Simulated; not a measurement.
# NbRu3C: what a guessed cell relaxes into, part 3 of 3

Aim: relax a trial structure of NbRu3C and see where it ends.

DFT PBE, scalar-relativistic, plane waves, PAW. Earlier steps stand in the parts before.

### Step 4. Spin check on a coarse mesh

input.yaml reads:

```yaml
crystal:
  lattice:
    - [5.2215584994, 0.0, 0.0]
    - [-2.6107792497, 4.5220023078, 0.0]
    - [0.0, 0.0, 4.0946968194]
  atoms:
    - { symbol: Nb, position: [0.0, 0.0, 0.5], spin: 1.0 }
    - { symbol: Ru, position: [0.5, 0.0, 0.5], spin: 1.0 }
    - { symbol: Ru, position: [0.0, 0.5, 0.5], spin: 1.0 }
    - { symbol: Ru, position: [0.5, 0.5, 0.5], spin: 1.0 }
    - { symbol: C, position: [0.0, 0.0, 0.0] }
basis:
  ecutwfc: 420
kpoints:
  mp_grid: { grid: [6, 6, 4] }
hamiltonian:
  xc: pbe
scf:
  occupations: { method: gaussian, width: 0.1 }
  lower_state_search: "off"
output:
  forces: true
  stress: true
  eigenvalues: true
  populations: true
magnetization:
  spin_polarized: true
```

On the command line:

```bash
$ dft run input.yaml --threads 1 --pin off --max-ram 2560MiB --backend cpu --events-out ev --progress --plain --runs-dir out
```

The program printed, shortened:

```text
[...]
SCF converged after 21 iterations
Magnetization: 2.0032 μB (33.5016 up, 31.4984 down)
Absolute magnetization: 2.0818 μB (∫|ρ↑−ρ↓|, with the PAW one-centre terms)
Spin contamination: 0.0521 ħ² per cell (⟨S²⟩ above its minimum at these occupations)
[...]
       -0.000000       0.751321       0.000000
        0.000000       0.000000       0.875497
  P = ⅓ Tr σ = 0.7927 GPa (7.927 kbar)
--- Band table (eV; the first three rows and the last of 42) ---
[...]
--- Löwdin populations: 5 sites ---
  site symbol       q [e]    m [muB]
     0     Nb     12.6551    -0.0189
     1     Ru     15.8671     0.6524
     2     Ru     15.8671     0.6524
     3     Ru     15.8671     0.6524
     4      C      4.5216     0.0641
  spilling = 0.003415 (of n_electrons = 65.000000)
```

It took 21 s on 1 thread of Intel Xeon at 2.70GHz, shared host; peak memory 0.47 GiB.

Per atom:

| atom | moment in the atom's sphere (μB) | Löwdin electrons |
| --- | --- | --- |
| Nb1 | -0.01 | 12.65 |
| Ru2 | 0.54 | 15.87 |
| Ru3 | 0.54 | 15.87 |
| Ru4 | 0.54 | 15.87 |
| C5 | 0.05 | 4.52 |

The Löwdin counts miss 0.22 of the 65 electrons, which the atomic orbitals do not span, so they are no charges.

The same cell is solved with trial moments on Nb and Ru. The largest site moment that stays is 0.54 μB and the cell's total 2.00 μB. The workflow keeps spin only above 0.25 μB on a site, so spin is kept from here on.

### Step 5. Full relaxation

The end of the coarse run is made exact in the group found at a tolerance of 0.06 Å and reduced to its primitive cell.

input.yaml reads:

```yaml
crystal:
  lattice:
    - [5.2215584994, 0.0, 0.0]
    - [-2.6107792497, 4.5220023078, 0.0]
    - [0.0, 0.0, 4.0946968194]
  atoms:
    - { symbol: Nb, position: [0.0, 0.0, 0.5] }
    - { symbol: Ru, position: [0.5, 0.0, 0.5], spin: 0.6 }
    - { symbol: Ru, position: [0.0, 0.5, 0.5], spin: 0.6 }
    - { symbol: Ru, position: [0.5, 0.5, 0.5], spin: 0.6 }
    - { symbol: C, position: [0.0, 0.0, 0.0] }
basis:
  ecutwfc: 420
kpoints:
  mp_grid: { grid: [12, 12, 10] }
hamiltonian:
  xc: pbe
scf:
  occupations: { method: gaussian, width: 0.1 }
output:
  forces: true
  stress: true
  eigenvalues: true
  populations: true
  write_density: true
  write_potential: true
  elf: true
  volumetric_format: npy
magnetization:
  spin_polarized: true
relax:
  adjacent_minimum: "off"
  f_tol: 0.01
  max_steps: 80
  cell: { stress_tol: 0.05 }
```

On the command line:

```bash
$ dft run input.yaml --threads 1 --pin off --max-ram 2560MiB --backend cpu --events-out ev --progress --plain --runs-dir out
```

The program printed:

```text
Warning: RAYON_NUM_THREADS=1 ignored (pool sized by the plan → 1); use --threads N
[... 10 set-up lines as earlier in the session ...]
Crystal: 5 atoms, lattice volume = 96.684 Å³
Basis set: ecut = 420 eV, 1903 PW (Γ), exchange–correlation on 72×72×60 points (8 copies of the dense FFT grid, shifted against one another)
Bands: 41, of which v1, the nominal top of the filled ones, is band 33 counted from 1 (32 counted from 0)
[... 1 set-up line as earlier in the session ...]
Space group: P6/mmm (ITA 191), of the structure as read, at distance tolerance 4.6e-5 Å
Magnetic group: BNS 191.233 (UNI 1463), of the structure as read, at distance tolerance 4.6e-5 Å
k-points: 114 of 1440
[... 7 set-up lines as earlier in the session ...]
Initial density: superposition of atomic densities (chi_scale 0.1, normalization cell, long waves kept (reshape's long-wave potential 0.01 eV rms))
Starting moments: Σ|m| = 1.8 μB on 3 of 5 sites
[... 2 set-up lines as earlier in the session ...]
SCF iter   1: F=—  HF=-22433.822842 eV  |F-HF|=—  |Δ(HF+E_count)|=         —  Δρ=6.46e-2 (↑6.46e-2 ↓6.23e-2)  dr2=2.95e1  dr2_m=4.50e-2  M=1.618 μB ∫|m|=1.666 μB  β_m=0.30  ethr=3.10e-3  ⟨swp⟩=5.4  Hψ=32030  notcnv=0
Mixer restart at iter 1: flushing history
preconditioner: auto → Kerker (q_TF=auto, 2.554 Å⁻¹)  [metal: Δε(μ)=0.001 eV  Ē_g=4.578 eV  σ=0.100 eV  W_gap=0.01  n_scr=26 (ndim 8)  ℏωp=21.7 eV  f_vac=0.006  D(μ)=7.33/eV (n_scr^D=82)]
spin=Collinear: Kerker preconditioning applied to the charge; magnetization (m = ρ↑ − ρ↓) channel mixes plain (no charge-response kernel on spin).
SCF iter   2: F=—  HF=-22430.232203 eV  |F-HF|=—  |Δ(HF+E_count)|=    3.59e0  Δρ=3.07e-2 (↑2.98e-2 ↓3.07e-2)  dr2=5.73e0  dr2_m=2.98e-2  M=1.685 μB ∫|m|=1.714 μB  β_m=0.41  ethr=3.10e-3  ⟨swp⟩=2.1  Hψ=16481  notcnv=0  defer=435
SCF iter   3: F=—  HF=-22429.214600 eV  |F-HF|=—  |Δ(HF+E_count)|=    1.02e0  Δρ=1.26e-2 (↑1.18e-2 ↓1.26e-2)  dr2=4.20e-1  dr2_m=1.26e-2  M=1.702 μB ∫|m|=1.740 μB  β_m=0.63  ethr=3.10e-3  ⟨swp⟩=2.2  Hψ=15611  notcnv=0  defer=386
SCF iter   4: F=—  HF=-22429.384784 eV  |F-HF|=—  |Δ(HF+E_count)|=   1.70e-1  Δρ=5.23e-3 (↑5.21e-3 ↓5.23e-3)  dr2=1.11e-1  dr2_m=3.31e-3  M=1.736 μB ∫|m|=1.773 μB  β_m=0.67  ethr=6.47e-4  ⟨swp⟩=2.4  Hψ=15811  notcnv=0  defer=391
SCF iter   5: F=—  HF=-22429.392025 eV  |F-HF|=—  |Δ(HF+E_count)|=         —  Δρ=4.04e-3 (↑3.96e-3 ↓4.04e-3)  dr2=1.71e-2  dr2_m=1.19e-2  M=2.004 μB ∫|m|=2.049 μB  β_m=0.67  ethr=1.71e-4  ⟨swp⟩=2.0  Hψ=14188  notcnv=0  defer=383
Mixer restart at iter 5: flushing history
SCF iter   6: F=—  HF=-22429.395714 eV  |F-HF|=—  |Δ(HF+E_count)|=   3.69e-3  Δρ=3.53e-3 (↑3.53e-3 ↓3.18e-3)  dr2=6.90e-3  dr2_m=9.25e-3  M=2.155 μB ∫|m|=2.204 μB  β_m=0.53  ethr=2.62e-5  ⟨swp⟩=1.3  Hψ=10485  notcnv=0  defer=372
SCF iter   7: F=—  HF=-22429.399477 eV  |F-HF|=—  |Δ(HF+E_count)|=   3.76e-3  Δρ=2.38e-3 (↑2.01e-3 ↓2.38e-3)  dr2=3.57e-3  dr2_m=3.96e-3  M=2.366 μB ∫|m|=2.423 μB  β_m=0.70  ethr=1.06e-5  ⟨swp⟩=2.0  Hψ=13711  notcnv=0  defer=373
SCF iter   8: F=—  HF=-22429.401644 eV  |F-HF|=—  |Δ(HF+E_count)|=   2.17e-3  Δρ=6.76e-4 (↑6.76e-4 ↓4.24e-4)  dr2=8.41e-4  dr2_m=6.36e-5  M=2.594 μB ∫|m|=2.662 μB  β_m=0.83  ethr=5.49e-6  ⟨swp⟩=2.0  Hψ=15835  notcnv=0  defer=371
SCF iter   9: F=—  HF=-22429.401732 eV  |F-HF|=—  |Δ(HF+E_count)|=   8.88e-5  Δρ=2.62e-4 (↑2.62e-4 ↓2.12e-4)  dr2=1.05e-4  dr2_m=1.72e-5  M=2.609 μB ∫|m|=2.680 μB  β_m=0.91  ethr=1.29e-6  ⟨swp⟩=2.0  Hψ=12949  notcnv=0  defer=370
SCF iter  10: F=—  HF=-22429.401756 eV  |F-HF|=—  |Δ(HF+E_count)|=   2.41e-5  Δρ=1.55e-4 (↑1.55e-4 ↓1.37e-4)  dr2=3.59e-5  dr2_m=1.42e-5  M=2.604 μB ∫|m|=2.676 μB  β_m=0.91  ethr=1.61e-7  ⟨swp⟩=2.0  Hψ=14130  notcnv=0  defer=370
SCF iter  11: F=—  HF=-22429.401866 eV  |F-HF|=—  |Δ(HF+E_count)|=   1.10e-4  Δρ=5.09e-5 (↑5.09e-5 ↓3.28e-5)  dr2=4.09e-6  dr2_m=1.15e-6  M=2.614 μB ∫|m|=2.688 μB  β_m=0.95  ethr=5.52e-8  ⟨swp⟩=2.0  Hψ=14460  notcnv=0  defer=370
SCF iter  12: F=—  HF=-22429.401868 eV  |F-HF|=—  |Δ(HF+E_count)|=   1.15e-6  Δρ=2.44e-5 (↑2.44e-5 ↓1.34e-5)  dr2=4.77e-7  dr2_m=2.60e-7  M=2.615 μB ∫|m|=2.688 μB  β_m=0.98  ethr=6.29e-9  ⟨swp⟩=2.0  Hψ=12584  notcnv=0  defer=370
SCF iter  13: F=—  HF=-22429.401868 eV  |F-HF|=—  |Δ(HF+E_count)|=   1.97e-7  Δρ=6.00e-6 (↑4.56e-6 ↓6.00e-6)  dr2=3.84e-8  dr2_m=2.07e-8  M=2.614 μB ∫|m|=2.687 μB  β_m=0.99  ethr=7.33e-10  ⟨swp⟩=2.1  Hψ=14452  notcnv=0  defer=370
SCF iter  14: F=—  HF=-22429.401868 eV  |F-HF|=—  |Δ(HF+E_count)|=   8.80e-9  Δρ=2.96e-6 (↑2.96e-6 ↓2.40e-6)  dr2=1.94e-9  dr2_m=5.57e-9  M=2.614 μB ∫|m|=2.687 μB  β_m=0.99  ethr=5.90e-11  ⟨swp⟩=11.2  Hψ=58976  notcnv=0
SCF iter  15: F=-22429.401868 eV  HF=-22429.401868 eV  |F-HF|=1.49e-9  |Δ(HF+E_count)|=   9.76e-9  Δρ=5.88e-7 (↑5.88e-7 ↓5.09e-7)  dr2=2.12e-9  dr2_m=3.52e-11  M=2.613 μB ∫|m|=2.687 μB  ethr=2.99e-12  ⟨swp⟩=7.1  Hψ=49072  notcnv=0
the search or the solves at the SCF's close seem to have found levels that the self-consistency loop had missed (the run counts 1). By its estimate they hold under 1e-12 electrons; where the run keeps them, the occupations were computed again with them
SCF 1 converged in 15 iterations: F = -22429.401868 eV  dr2 = 2.12e-9
relax step   1: F+E_penalty+E_count = -22429.40186774 eV  Δ(F+E_penalty+E_count) = +0.000e0 eV  max|allowed force component| = 1.010e-29 eV/Å  Δτ_max = 0.0000 Å  P = +1.372 GPa  Ω = 96.684 Å³  (15 SCF iters, dr2 threshold 1.00e-7 eV, accepted)
[... 20 lines left out ...]
relax step   2: F+E_penalty+E_count = -22429.40796319 eV  Δ(F+E_penalty+E_count) = -6.095e-3 eV  max|allowed force component| = 4.880e-29 eV/Å  Δτ_max = 0.0000 Å  P = -0.299 GPa  Ω = 98.164 Å³  energy of the carried Pulay correction = -8.270e-4 eV  (10 SCF iters, dr2 threshold 5.00e-7 eV, accepted)
[... 14 lines left out ...]
relax step   3: F+E_penalty+E_count = -22429.40912362 eV  Δ(F+E_penalty+E_count) = -1.160e-3 eV  max|allowed force component| = 8.862e-29 eV/Å  Δτ_max = 0.0000 Å  P = -0.046 GPa  Ω = 98.088 Å³  energy of the carried Pulay correction = -7.981e-4 eV  (10 SCF iters, dr2 threshold 5.00e-7 eV, accepted)
[... 14 lines left out ...]
relax step   4: F+E_penalty+E_count = -22429.40916681 eV  Δ(F+E_penalty+E_count) = -4.318e-5 eV  max|allowed force component| = 6.650e-30 eV/Å  Δτ_max = 0.0000 Å  P = +0.002 GPa  Ω = 98.082 Å³  energy of the carried Pulay correction = -7.980e-4 eV  (10 SCF iters, dr2 threshold 3.62e-8 eV, accepted)
[... 11 lines left out ...]
relax step   5: F+E_penalty+E_count = -22429.40998878 eV  Δ(F+E_penalty+E_count) = -8.220e-4 eV  max|allowed force component| = 6.682e-30 eV/Å  Δτ_max = 0.0000 Å  P = +0.005 GPa  Ω = 98.082 Å³  stress off target by 9.91e-3 GPa  SCF on the basis re-selected at this cell (its energy is not comparable with the rows above)  (8 SCF iters)
basis re-selected at this cell: Δ(F+E_penalty+E_count) = -8.220e-4 eV, ΔP = +0.004 GPa vs the last step (what re-selecting the basis moved, of the pressure what is left beyond the Pulay correction that the steps carried, after the strain that the cell walked since its last selection, with what the two solves' SCF thresholds leave and, on support functions, any second-order correction that the steps lacked; it is no measure of the basis error at this ecutwfc). This SCF's stress stands 9.91e-3 GPa from its target on what of the cell is left free (relax.cell.stress_tol is 5.00e-2 GPa) and its largest allowed force component is 6.68e-30 eV/Å (relax.f_tol is 1.00e-2 eV/Å): within both
SCF converged after 8 iterations
Magnetization: 2.7277 μB (33.8638 up, 31.1362 down)
Absolute magnetization: 2.8126 μB (∫|ρ↑−ρ↓|, with the PAW one-centre terms)
Spin contamination: 0.0650 ħ² per cell (⟨S²⟩ above its minimum at these occupations)
Per-site moments (μB) at R_I (Å): [(-0.017900161750760958, 0.8536962779449542), (0.7443617943750902, 1.0788701491300299), (0.7443617943750896, 1.0788701491300299), (0.7443617943750895, 1.0788701491300299), (0.0441959076630284, 0.8536962779449542)]
Free energy (F): -22429.409989 eV
Harris-Foulkes:  -22429.409989 eV  (|F-HF|=2.91e-11)
Internal energy: -22429.375006 eV  (E = F + TS)
E sigma→0 (E₀):  -22429.392497 eV
Entropy (-TS):   -0.034983 eV (-6.997 meV/atom)
Fermi energy:    11.953477 eV
--- Per-component energies (eV) ---
  E_band       = -798.554624
  E_kinetic    = 2018.479976
  E_local      = -7702.537375  (includes V_loc(G=0)·N_el)
  E_nonlocal   = 1185.931498
  E_hartree    = 2730.947115
  E_xc         = -786.771151
  E_vxc        = -978.341624  (∫ρ·V_xc dr)
  E_paw        = -13557.427459  (= ΣΔE_a)
  E_vpaw       = -783.980584  (= ΣTr[D̂ρ^β])
  E_aug_tail   = -0.000526  (compensation charges beyond the density's cutoff)
  E_ewald      = -6317.997083
  E_smearing   = -0.034983  (= −TS)
  E_closure    = 0.000000  (closes the sum)
  Σ components = -22429.409989   (vs F -22429.409989, Δ=0.00e0)
--- Forces (eV/Å), atoms counted from 1 ---
  atom   1  Nb     0.00000000     0.00000000     0.00000000
  atom   2  Ru    -0.00000000    -0.00000000     0.00000000
  atom   3  Ru    -0.00000000     0.00000000     0.00000000
  atom   4  Ru    -0.00000000     0.00000000     0.00000000
  atom   5  C     -0.00000000     0.00000000     0.00000000
  max |Σ_I F_I| component: 1.71e-29 eV/Å
--- Stress (GPa, compression-positive) ---
        0.002608       0.000000       0.000000
        0.000000       0.002608       0.000000
        0.000000       0.000000       0.009910
  P = ⅓ Tr σ = 0.0050 GPa (0.050 kbar)
--- Band table (eV; the first three rows and the last of 228) ---
  k-point 0 ↑: bands = ["-60.7215", "-60.6011", "-60.6011", "-42.5284", "-31.2400", "-30.8917", "-30.8917", "-30.7873", "-30.6771", "-30.6771", "-30.3884", "-30.3069", "-30.3069", "-18.7304", "-18.6571", "-18.6571", "2.0848", "6.5294", "7.0162", "7.0162", "7.1532", "8.6639", "8.8318", "8.8318", "9.5470", "10.4665", "10.4665", "11.0264", "11.0264", "11.2806", "11.2806", "11.8509", "12.2229", "12.3314", "12.3314", "14.4543", "14.5923", "14.5923", "14.8347", "16.3158", "16.3158"]
[... 3 lines left out ...]
--- Relaxed structure (4 steps of the walk, 4 accepted, 1 SCFs on fresh bases) ---
  F+E_penalty+E_count = -22429.40998878 eV   max|allowed force component| = 6.682e-30 eV/Å   (the final SCF, on the basis selected at the relaxed cell)
  cell:  # Å, volume = 98.0823 Å³
    - [5.230885571539539, 0.0, 0.0]
    - [-2.6154427857697695, 4.530079789242723, 0.0]
    - [0.0, 0.0, 4.139133468824021]
  atoms:
    - { symbol: Nb, position: [-5.20322329903801e-36, -3.060824211780362e-36, 0.5] }
    - { symbol: Ru, position: [0.5, -2.0643493381682524e-36, 0.5] }
    - { symbol: Ru, position: [0.0, 0.5, 0.5] }
    - { symbol: Ru, position: [0.5, 0.5, 0.5] }
    - { symbol: C, position: [6.671626809182418e-36, 5.3684867190879875e-36, 0.0] }
--- Löwdin populations: 5 sites ---
  site symbol       q [e]    m [muB]
     0     Nb     12.6557    -0.0201
     1     Ru     15.8639     0.8966
     2     Ru     15.8639     0.8966
     3     Ru     15.8639     0.8966
     4      C      4.5276     0.0578
  spilling = 0.003460 (of n_electrons = 65.000000)
```

It took 6 min on 1 thread of Intel Xeon at 2.70GHz, shared host; peak memory 0.9 GiB.

Relaxation path:

| step | E - E(step 1) (eV/cell) | largest force component (eV/Å) | pressure (GPa) | volume (Å³) |
| --- | --- | --- | --- | --- |
| 1 | 0.0000 | 0.0000 | 1.37 | 96.68 |
| 2 | -0.0061 | 0.0000 | -0.30 | 98.16 |
| 3 | -0.0073 | 0.0000 | -0.05 | 98.09 |
| 4 | -0.0073 | 0.0000 | 0.00 | 98.08 |
| 5 | -0.0081 | 0.0000 | 0.01 | 98.08 |

Step 1 is the start. Step 5 repeats the geometry before it on a plane-wave basis chosen anew for that cell, so its energy need not be comparable with the rows above.

|  | before | after | change |
| --- | --- | --- | --- |
| a (Å) | 5.222 | 5.231 | +0.2 % |
| b (Å) | 5.222 | 5.231 | +0.2 % |
| c (Å) | 4.095 | 4.139 | +1.1 % |
| volume (Å³/atom) | 19.34 | 19.62 | +1.4 % |
| shortest distance (Å) | 2.047 | 2.070 | +1.1 % |
| space group (0.01 Å) | P6/mmm | P6/mmm | same |

The run keeps the 24 symmetry operations of the start, so it could not have lowered the symmetry.

By site:

```
atom  moment in the atom's sphere (μB)  Löwdin electrons
 Nb1                             -0.02             12.66
 Ru2                              0.74             15.86
 Ru3                              0.74             15.86
 Ru4                              0.74             15.86
  C5                              0.04              4.53
```

The Löwdin counts miss 0.22 of the 65 electrons, which the atomic orbitals do not span, so they are no charges.

Density in a lattice plane of the grid's cell (edges 5.23 and 4.14 Å, at 0.000 of the third edge), which holds Nb and Ru and C.

Ten even steps from '0' (0.04 e/Å³) to '9' (10.04 e/Å³):
```
111000000000000000000011
110000000000000000000001
000000000000000000000000
000000000000000000000000
211000000011211000000011
432100000135653100000123
554210001368986310001245
444210001379997310001244
554210001368986310001245
432100000135653100000123
211000000011211000000011
000000000000000000000000
000000000000000000000000
110000000000000000000001
111000000000000000000011
111000000000000000000011
```
Columns run along the first of these edges and rows up along the second, over one cell in 24 and 16 even steps from the bottom left corner. Atoms in the plane (fractional): Nb at (1.00, 0.50), Ru at (0.50, 0.50), C at (0.00, 0.00).

ELF in the same plane.

Ten even steps from '0' (0.03) to '9' (0.84):
```
468985310000000001358986
999975211111111111257999
988653211112221111235688
443222222223332222222234
764211222346664322211246
998521233577877533212589
568842234776567743224886
148852335774247753325884
568842234776567743224886
998521233577877533212589
764211222346664322211246
443222222223332222222234
988653211112221111235688
999975211111111111257999
468985310000000001358986
016886310000000001368861
```
Columns run along the first of these edges and rows up along the second, over one cell in 24 and 16 even steps from the bottom left corner. Atoms in the plane (fractional): Nb at (1.00, 0.50), Ru at (0.50, 0.50), C at (0.00, 0.00).

Both are smooth fields of the valence electrons: close to the nuclei they are not physical.

Spin density (up less down) in a lattice plane of the grid's cell (edges 5.23 and 4.14 Å, at 0.000 of the third edge), which holds Nb and Ru and C.

Values in e/Å³, 10 rows by 12 columns:
```
-0.02  0.01  0.01  0.00  0.01  0.01  0.02  0.01  0.01  0.00  0.01  0.01
 0.00  0.00  0.00  0.00  0.02  0.05  0.08  0.05  0.02  0.00  0.00  0.00
 0.00  0.00  0.00  0.00  0.04  0.17  0.32  0.17  0.04  0.00  0.00  0.00
-0.01 -0.01  0.00  0.00  0.04  0.27  0.60  0.27  0.04  0.00  0.00 -0.01
-0.01  0.00 -0.01  0.00  0.04  0.19  0.45  0.19  0.04  0.00 -0.01  0.00
-0.01 -0.01  0.00  0.00  0.04  0.27  0.60  0.27  0.04  0.00  0.00 -0.01
 0.00  0.00  0.00  0.00  0.04  0.17  0.32  0.17  0.04  0.00  0.00  0.00
 0.00  0.00  0.00  0.00  0.02  0.05  0.08  0.05  0.02  0.00  0.00  0.00
-0.02  0.01  0.01  0.00  0.01  0.01  0.02  0.01  0.01  0.00  0.01  0.01
 0.04  0.05  0.01  0.00  0.00  0.00  0.01  0.00  0.00  0.00  0.01  0.05
```
Columns run along the first of these edges and rows up along the second, over one cell in 12 and 10 even steps from the bottom left corner. Atoms in the plane (fractional): Nb at (1.00, 0.50), Ru at (0.50, 0.50), C at (0.00, 0.00).

Outside the cores ELF peaks at 0.88 in the shell around C, 0.6 Å from C.

### Step 6. Summary of results

The summary covers parts 1 to 3. Changes of volume or cell count from the first structure of part 1.

```
                              quantity                                                                       value
symmetry at the end (tolerance 0.05 Å)                                                space group P6/mmm (No. 191)
                     conventional cell  a = 5.231 Å, b = 5.231 Å, c = 4.139 Å, α = 90.00°, β = 90.00°, γ = 120.00°
                                volume                                                               19.62 Å³/atom
              energy over the elements                                                               +1.98 eV/atom
                       gap on the mesh                                                                none (metal)
                          total moment                                                                2.73 μB/cell
```

What this shows: The space group P6/mmm (No. 191) is kept, and the volume per atom grows by 16.3 % from the first guess. The formation energy is positive, so the separate elements lie lower. No finished test with a distortion of lower symmetry is shown, so the end may be a saddle point. Other magnetic orders were not searched.
